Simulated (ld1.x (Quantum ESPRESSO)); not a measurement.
# Pseudopotential generation for Ta: PAW, PBE

Aim: build the potential from the settings below, then test how well it stands in for the atom: other configurations, scattering, ghost states and the plane-wave cutoff that it needs.

The numbers are computed with ld1.x (Quantum ESPRESSO) 7.5 (PBE, scalar-relativistic, spin-unpolarised reference atom).

## (1) The design

The settings as typed:

```
element                 : tantalum (Ta, Z = 73)
type                    : PAW
frozen core             : [Kr] 4d10 4f14
valence charge          : 13
reference configuration : 5s2 5p6 5d3 6s0 6p0 (charge +2)
partial waves           : 5s (bound): rcut 2.00, rcutus 2.20 bohr; 6s (bound, empty): rcut 2.00, rcutus 2.20 bohr; 5p (bound): rcut 1.65, rcutus 1.95 bohr; 6p (bound, empty): rcut 1.65, rcutus 1.95 bohr; 5d (bound): rcut 2.55, rcutus 3.05 bohr; 5d channel at -0.2 Ry: rcut 2.55, rcutus 3.05 bohr
local potential         : all-electron potential smoothed inside 2.15 bohr (lloc = -1)
core correction         : Bessel-smoothed model core, default radius (core density twice the valence density)
augmentation charge     : BESSEL, radius 1.45 bohr
```

An earlier all-electron run gives the scale for the radii.

All-electron outer shells of the reference configuration (PBE, scalar-relativistic, ld1.x):

| shell | level (eV) | outermost node (bohr) | outermost maximum (bohr) |
| --- | --- | --- | --- |
| 5s | -88.55 | 0.54 | 0.98 |
| 5p | -54.95 | 0.58 | 1.13 |
| 4f | -40.27 | – | 0.44 |
| 6s | -18.43 | 1.31 | 2.58 |
| 5d | -18.31 | 0.65 | 1.54 |
| 6p | -12.54 | 1.56 | 3.23 |
| 5f | -4.36 | 0.97 | 5.39 |

## (2) The generation run

File Ta.in:

```
 &input
   title='Ta', zed=73., rel=1, dft='PBE', iswitch=3,
   config='[Xe] 4f14 5d3 6s0 6p0',
   nld=3, rlderiv=3.30, eminld=-9.0, emaxld=5.0, deld=0.04
 /
 &inputp
   pseudotype=3, lpaw=.true., tm=.true., lloc=-1, rcloc=2.15,
   nlcc=.true., new_core_ps=.true.,
   which_augfun='BESSEL', rmatch_augfun=1.45,
   file_pseudopw='Ta.UPF', file_wfcaegen='ae.wfc', file_wfcncgen='nc.wfc', file_beta='beta', file_chi='chi', file_wfcusgen='us.wfc'
 /
6
5S  1  0   2.00   0.00  2.00  2.20  0.0
6S  2  0   0.00   0.00  2.00  2.20  0.0
5P  2  1   6.00   0.00  1.65  1.95  0.0
6P  3  1   0.00   0.00  1.65  1.95  0.0
5D  3  2   3.00   0.00  2.55  3.05  0.0
5D  3  2   0.00  -0.20  2.55  3.05  0.0
 &test
   configts(1)='5s2 5p6 5d3 6s0 6p0'
 /
```

Command:

```
$ ld1.x < Ta.in > Ta.out
```

What the program wrote to Ta.out (without the banner and most projector matrices):

```text
     Program LD1 v.7.5
     --------------------------- All-electron run ----------------------------

     Ta
     scalar relativistic calculation

     atomic number is 73.00
     dft =PBE   lsd =0 sic =0 latt =0  beta=0.20 tr2=1.0E-14
     Exchange-correlation= PBE
                           (   1   4   3   4   0   0   0)
     mesh =1273 r(mesh) = 100.43799 a.u. xmin = -7.00 dx = 0.01250
     1 Ry =  13.60569312 eV, c = 137.03599908

     n l     nl                  e(Ry)          e(Ha)          e(eV)
     1 0     1S 1( 2.00)     -4952.9143     -2476.4571    -67387.8320
     2 0     2S 1( 2.00)      -851.9005      -425.9503    -11590.6970
     2 1     2P 1( 6.00)      -746.6224      -373.3112    -10158.3152
     3 0     3S 1( 2.00)      -196.0390       -98.0195     -2667.2465
     3 1     3P 1( 6.00)      -164.7314       -82.3657     -2241.2851
     4 0     4S 1( 2.00)       -40.8813       -20.4406      -556.2178
     4 1     4P 1( 6.00)       -30.6132       -15.3066      -416.5142
     3 2     3D 1(10.00)      -128.2256       -64.1128     -1744.5977
     5 0     5S 1( 2.00)        -6.5086        -3.2543       -88.5534
     5 1     5P 1( 6.00)        -4.0391        -2.0195       -54.9542
     4 2     4D 1(10.00)       -17.4756        -8.7378      -237.7678
     4 3     4F 1(14.00)        -2.9596        -1.4798       -40.2678
     5 2     5D 1( 3.00)        -1.3459        -0.6729       -18.3118
     6 0     6S 1( 0.00)        -1.3548        -0.6774       -18.4333
     6 1     6P 1( 0.00)        -0.9218        -0.4609       -12.5421

     final scf error:  3.5E-16 reached in  28 iterations

     Etot =  -31207.404856 Ry,  -15603.702428 Ha, -424598.373629 eV

     Ekin =   34294.401988 Ry,   17147.200994 Ha,  466599.109286 eV
     Encl =  -76998.789005 Ry,  -38499.394503 Ha,-1047621.894050 eV
     Eh   =   12126.435097 Ry,    6063.217548 Ha,  164988.554602 eV
     Exc  =    -629.452935 Ry,    -314.726467 Ha,   -8564.143468 eV

     normalization and overlap integrals

     s(1S/1S) =  1.000000  <r> =   0.0187  <r2> =    0.0005  r(max) =   0.0116
     s(2S/2S) =  1.000000  <r> =   0.0789  <r2> =    0.0074  r(max) =   0.0670
     s(2P/2P) =  1.000000  <r> =   0.0706  <r2> =    0.0061  r(max) =   0.0549
     s(3S/3S) =  1.000000  <r> =   0.2048  <r2> =    0.0479  r(max) =   0.1891
     s(3P/3P) =  1.000000  <r> =   0.2049  <r2> =    0.0487  r(max) =   0.1868
     s(4S/4S) =  1.000000  <r> =   0.4587  <r2> =    0.2376  r(max) =   0.4315
     s(4P/4P) =  1.000000  <r> =   0.4877  <r2> =    0.2706  r(max) =   0.4480
     s(3D/3D) =  1.000000  <r> =   0.1856  <r2> =    0.0404  r(max) =   0.1529
     s(5S/5S) =  1.000000  <r> =   1.1003  <r2> =    1.3611  r(max) =   0.9847
     s(5P/5P) =  1.000000  <r> =   1.2911  <r2> =    1.8910  r(max) =   1.1298
     s(4D/4D) =  1.000000  <r> =   0.5230  <r2> =    0.3172  r(max) =   0.4593
     s(4F/4F) =  1.000000  <r> =   0.6391  <r2> =    0.5200  r(max) =   0.4424
     s(5D/5D) =  1.000000  <r> =   1.9872  <r2> =    4.6506  r(max) =   1.5443
     s(6S/6S) =  1.000000  <r> =   2.8941  <r2> =    9.3827  r(max) =   2.5781
     s(6P/6P) =  1.000000  <r> =   3.6270  <r2> =   14.7365  r(max) =   3.2286

     ------------------------ End of All-electron run ------------------------

     --------------------- Generating PAW atomic setup --------------------

      Generating local potential from pseudized AE potential:
      Matching radius rcloc =   2.1500

      Local pseudo, rcloc= 2.137 Estimated cut-off energy=     5.13 Ry

      Computing core charge for nlcc:

       r > 0.88 : true rho core
      Core charge pseudized with two Bessel functions
      Integrated core pseudo-charge :  27.76
      Wfc-us  5S rcutus= 2.191  Estimated cut-off energy=    12.15 Ry
      Wfc-us  6S rcutus= 2.191  Estimated cut-off energy=    24.89 Ry
      Wfc-us  5P rcutus= 1.934  Estimated cut-off energy=    22.65 Ry
      Wfc-us  6P rcutus= 1.934  Estimated cut-off energy=    41.59 Ry
      Wfc-us  5D rcutus= 3.033  Estimated cut-off energy=    12.96 Ry
      Wfc-us  5D rcutus= 3.033  Estimated cut-off energy=    23.38 Ry

     Required augmentation: BESSEL   radius:    1.450000
     Suggested rho cutoff for augmentation:  47.18 Ry

     Estimated PAW energy = -724.696182 Ryd

     The PAW screened D coefficients
    -1.04289     3.22252     0.00000     0.00000     0.00000     0.00000
     3.22252     2.84753     0.00000     0.00000     0.00000     0.00000
     0.00000     0.00000    -1.00351     0.19116     0.00000     0.00000
     0.00000     0.00000     0.19116    -0.06563     0.00000     0.00000
     0.00000     0.00000     0.00000     0.00000    -0.72468     0.13447
     0.00000     0.00000     0.00000     0.00000     0.13447    -0.45846

     The PAW descreened D coefficients (US)
     0.58908    -1.04467     0.00000     0.00000     0.00000     0.00000
    -1.04467    -2.82166     0.00000     0.00000     0.00000     0.00000
     0.00000     0.00000    -0.40869    -1.03054     0.00000     0.00000
     0.00000     0.00000    -1.03054    -1.22724     0.00000     0.00000
     0.00000     0.00000     0.00000     0.00000     3.64892    -1.24889
     0.00000     0.00000     0.00000     0.00000    -1.24889    -7.04144

     ------------------- End of pseudopotential generation -------------------

     [... the all-electron block is printed once more ...]


     Computing logarithmic derivative in   3.28975
     Computing logarithmic derivative in   3.28975
     Computing the partial wave expansion
     R is outside the sphere for l=    0 j= 0.00
     R is outside the sphere for l=    0 j= 0.00
     R is outside the sphere for l=    1 j= 0.00
     R is outside the sphere for l=    1 j= 0.00
     R is outside the sphere for l=    2 j= 0.00
     R is outside the sphere for l=    2 j= 0.00

     ---------------------- Testing the pseudopotential ----------------------

     Ta
     scalar relativistic calculation

     atomic number is 73.00   valence charge is 13.00
     dft = SLA  PW   PBX  PBC   lsd =0 sic =0 latt =0  beta=0.20 tr2=1.0E-14
     mesh =1273 r(mesh) = 100.43799 xmin = -7.00 dx = 0.01250

     n l     nl             e AE (Ry)        e PS (Ry)    De AE-PS (Ry)
     1 0     5S   1( 2.00)       -6.50856       -6.50856       -0.00000
     2 1     5P   1( 6.00)       -4.03906       -4.03906       -0.00000
     3 2     5D   1( 3.00)       -1.34589       -1.34589        0.00000
     2 0     6S   1( 0.00)       -1.35483       -1.35483        0.00000
     3 1     6P   1( 0.00)       -0.92183       -0.92183       -0.00000

     eps = 3.1E-16  iter =  4

     Etot =  -31207.404856 Ry,  -15603.702428 Ha, -424598.373629 eV
     Etotps =  -724.696179 Ry,    -362.348089 Ha,   -9859.993816 eV

     Ekin =     223.860873 Ry,     111.930436 Ha,    3045.782340 eV
     Encl =    -395.692053 Ry,    -197.846026 Ha,   -5383.664640 eV
     Ehrt =      76.587938 Ry,      38.293969 Ha,    1042.031986 eV
     Ecxc =    -629.452937 Ry,    -314.726469 Ha,   -8564.143502 eV
     (Ecc =     -97.972438 Ry,     -48.986219 Ha,   -1332.982928 eV)

     ---------------------- End of pseudopotential test ----------------------
```

Wall time 1.4 s (1 thread, shared host). (Generation and the later configuration tests together.)

Partial waves on a coarse radial grid (AE all-electron, PS pseudo):

```
r (bohr)    6s AE    6s PS    5d AE   5d PS
   0.152   0.1483   0.3817   0.1784  0.0011
   0.305  -0.1740   0.7076  -0.2441  0.0085
   0.458  -0.1250   0.9280  -0.2991  0.0278
   0.610   0.1450   1.0163  -0.0709  0.0621
   0.762   0.3173   0.9725   0.2036  0.1126
   0.915   0.3374   0.8155   0.4319  0.1784
   1.068   0.2470   0.5820   0.5926  0.2554
   1.220   0.1004   0.3173   0.6920  0.3371
   1.372  -0.0637   0.0590   0.7441  0.4175
   1.525  -0.2221  -0.1663   0.7616  0.4902
   1.678  -0.3606  -0.3429   0.7545  0.5486
   1.830  -0.4731  -0.4708   0.7312  0.5884
   1.982  -0.5597  -0.5601   0.6972  0.6081
   2.135  -0.6218  -0.6218   0.6566  0.6079
   2.288  -0.6616  -0.6616   0.6123  0.5902
   2.440  -0.6823  -0.6823   0.5670  0.5594
   2.592  -0.6874  -0.6874   0.5217  0.5202
   2.745  -0.6797  -0.6797   0.4771  0.4772
   2.898  -0.6619  -0.6619   0.4343  0.4344
   3.050  -0.6368  -0.6368   0.3939  0.3939
   3.202  -0.6063  -0.6063   0.3561  0.3561
   3.355  -0.5719  -0.5719   0.3206  0.3206
   3.508  -0.5353  -0.5353   0.2878  0.2878
   3.660  -0.4978  -0.4978   0.2578  0.2578
   3.812  -0.4603  -0.4603   0.2304  0.2304
   3.965  -0.4230  -0.4230   0.2053  0.2053
```

## (3) Transferability test

File Ta.test.in:

```
 &input
   title='Ta', zed=73., rel=1, dft='PBE', iswitch=2,
   config='[Xe] 4f14 5d3 6s0 6p0'
 /
 &test
   file_pseudo='Ta.UPF', nconf=8,
   configts(1)='5s2 5p6 5d3 6s0 6p0',
   configts(2)='5s2 5p6 5d3 6s2 6p0',
   configts(3)='5s2 5p6 5d3 6s1 6p0',
   configts(4)='5s2 5p6 5d2 6s0 6p0',
   configts(5)='5s2 5p6 5d4 6s1 6p0',
   configts(6)='5s2 5p6 5d4 6s0 6p0',
   configts(7)='5s1 5p6 5d3 6s2 6p0',
   configts(8)='5s2 5p5 5d3 6s2 6p0'
 /
```

Command:

```
$ ld1.x < Ta.test.in > Ta.test.out
```

Ta.test.out, the pseudopotential blocks, each with the warnings that came before it:

```text
     ---------------------- Testing the pseudopotential ----------------------

     Ta
     scalar relativistic calculation

     atomic number is 73.00   valence charge is 13.00
     dft =SLA  PW   PBX  PBC   lsd =0 sic =0 latt =0  beta=0.20 tr2=1.0E-14
     mesh =1273 r(mesh) = 100.43799 xmin = -7.00 dx = 0.01250

     n l     nl             e AE (Ry)        e PS (Ry)    De AE-PS (Ry)
     1 0     5S   1( 2.00)       -6.50856       -6.50856       -0.00000
     2 1     5P   1( 6.00)       -4.03906       -4.03906       -0.00000
     3 2     5D   1( 3.00)       -1.34589       -1.34589        0.00000
     2 0     6S   1( 0.00)       -1.35483       -1.35483        0.00000
     3 1     6P   1( 0.00)       -0.92183       -0.92183       -0.00000

     eps = 3.2E-16  iter =  4

     Etot =  -31207.404855 Ry,  -15603.702428 Ha, -424598.373628 eV
     Etotps =  -724.696179 Ry,    -362.348089 Ha,   -9859.993815 eV

     Ekin =     223.860873 Ry,     111.930436 Ha,    3045.782340 eV
     Encl =    -395.692053 Ry,    -197.846026 Ha,   -5383.664640 eV
     Ehrt =      76.587938 Ry,      38.293969 Ha,    1042.031986 eV
     Ecxc =    -629.452937 Ry,    -314.726469 Ha,   -8564.143502 eV
     (Ecc =     -97.972438 Ry,     -48.986219 Ha,   -1332.982928 eV)

     ---------------------- End of pseudopotential test ----------------------

     Warning: n=1, l=0 expected 0 nodes, found 1
     ---------------------- Testing the pseudopotential ----------------------

     Ta
     [...]
     n l     nl             e AE (Ry)        e PS (Ry)    De AE-PS (Ry)
     1 0     5S   1( 2.00)       -5.36556       -5.39007        0.02451  !
     2 1     5P   1( 6.00)       -2.89574       -2.91638        0.02064  !
     3 2     5D   1( 3.00)       -0.26390       -0.27430        0.01040  !
     2 0     6S   1( 2.00)       -0.40000       -0.40467        0.00468
     3 1     6P   1( 0.00)       -0.10225       -0.10317        0.00092

     eps = 9.2E-15  iter = 44

     Etot =  -31209.127623 Ry,  -15604.563811 Ha, -424621.813070 eV
     Etotps =  -726.426324 Ry,    -363.213162 Ha,   -9883.533642 eV
     dEtot_ae =      -1.722767 Ry
     dEtot_ps =      -1.730145 Ry,   Delta E=       0.007378 Ry

     [...]
     ---------------------- End of pseudopotential test ----------------------

     ---------------------- Testing the pseudopotential ----------------------

     Ta
     [...]
     n l     nl             e AE (Ry)        e PS (Ry)    De AE-PS (Ry)
     1 0     5S   1( 2.00)       -5.89499       -5.90809        0.01311  !
     2 1     5P   1( 6.00)       -3.42663       -3.43790        0.01128  !
     3 2     5D   1( 3.00)       -0.77071       -0.77695        0.00625  !
     2 0     6S   1( 1.00)       -0.85403       -0.85801        0.00398
     3 1     6P   1( 0.00)       -0.48603       -0.48804        0.00201

     eps = 3.4E-15  iter = 17

     Etot =  -31208.505287 Ry,  -15604.252643 Ha, -424613.345757 eV
     Etotps =  -725.799053 Ry,    -362.899527 Ha,   -9874.999187 eV
     dEtot_ae =      -1.100431 Ry
     dEtot_ps =      -1.102874 Ry,   Delta E=       0.002443 Ry

     [...]
     ---------------------- End of pseudopotential test ----------------------
```

5 tests gave no usable energy difference (5s2 5p6 5d2 6s0 6p0; 5s2 5p6 5d4 6s1 6p0; 5s2 5p6 5d4 6s0 6p0; 5s1 5p6 5d3 6s2 6p0; others); the test run stopped with "negative rho".

Energies count from the reference configuration 5s2 5p6 5d3 6s0 6p0; the error is all-electron less pseudo. A star marks tests that logged a warning.

| valence configuration | charge | ΔE all-electron (eV) | error AE − PS (meV) |
| --- | --- | --- | --- |
| 5s2 5p6 5d3 6s2 6p0 * | 0 | -23.439 | +100 |
| 5s2 5p6 5d3 6s1 6p0 | +1 | -14.972 | +33 |

## (4) Logarithmic derivatives

Taken from the files of the generation run. The phase is arctan(r·u′/u) with u = r·R, unwrapped, with energies in Ry. A pole is an energy at which the radial function vanishes at the test radius. The pseudo phase is shifted by a multiple of π to meet the all-electron one at the reference energy. Levels narrower than the energy grid can be missing from the poles. Left out: s, d, where the overlap operator is not positive , so their phases aren't trusted. The last column is the largest difference on the grid between −1 and +1 Ry.

```tsv
channel	radius (bohr)	reference (Ry)	poles AE	poles PS	window around the reference with phases within 0.05 rad (Ry)	largest difference near zero (rad)
p	3.29	-0.92	-4.01, 0.70	-4.01, 0.68	below 2.3	0.003
```

Phases (rad) along the scan:

```
E (Ry)    p AE    p PS
 -9.00   1.460   1.460
 -8.52   1.457   1.457
 -8.04   1.452   1.452
 -7.56   1.448   1.448
 -7.08   1.443   1.443
 -6.60   1.437   1.437
 -6.12   1.430   1.430
 -5.64   1.421   1.421
 -5.16   1.411   1.411
 -4.68   1.396   1.396
 -4.20   1.356   1.356
 -3.72  -1.753  -1.753
 -3.24  -1.786  -1.786
 -2.76  -1.822  -1.822
 -2.28  -1.878  -1.878
 -1.80  -1.985  -1.986
 -1.32  -2.279  -2.279
 -0.84  -3.494  -3.494
 -0.36  -4.380  -4.381
  0.12  -4.600  -4.601
  0.60  -4.698  -4.700
  1.08  -4.763  -4.768
  1.56  -4.822  -4.832
  2.04  -4.894  -4.920
  2.52  -5.016  -5.114
  3.00  -5.352  -6.133
  3.48  -6.709  -7.460
  3.96  -7.465  -7.695
  4.44  -7.652  -7.786
  4.92  -7.733  -7.844
```

## (5) Cutoff and ghost test in a Bessel basis

A separate test, outside the generator: the pseudo-atom's Hamiltonian at the reference potential is diagonalised in spherical Bessel functions j_l(qr) that vanish at 20 bohr, with q² up to the cutoff.

No cutoffs are read. The overlap operator is not positive in s, d (lowest eigenvalue -1.285), so the test is not defined there. The ghost test is not conclusive.

## (6) Results

```
                                                quantity                                                                              value
                                                 cutoffs                                                                     not determined
                                            bound ghosts                                                                     not determined
                            largest test error (AE − PS)  +100 meV, for 5s2 5p6 5d3 6s2 6p0 (this test logged a warning) (5 tests unsolved)
largest phase difference near zero energy, channels read                                                                          0.003 rad
         lowest eigenvalue of the overlap (Bessel basis)                                                                         -1.285 (d)
```

What this shows: The overlap operator is not positive definite in s, d, so a plane-wave run would break down once the basis is large enough. By total energies transferability is poor: the largest error is 100 meV on 23.4 eV, for 5s2 5p6 5d3 6s2 6p0. The test run broke off, so the later configurations were never tried; the verdict rests on few tests. No cutoffs are read. Ghosts could not be judged. Near zero energy the phases of the channels with partial waves that could be evaluated agree within 0.003 rad. Note that the frozen 4f shell (-40 eV) lies no deeper than the valence 5s shell (-89 eV). All of this concerns the isolated atom, not yet a solid.
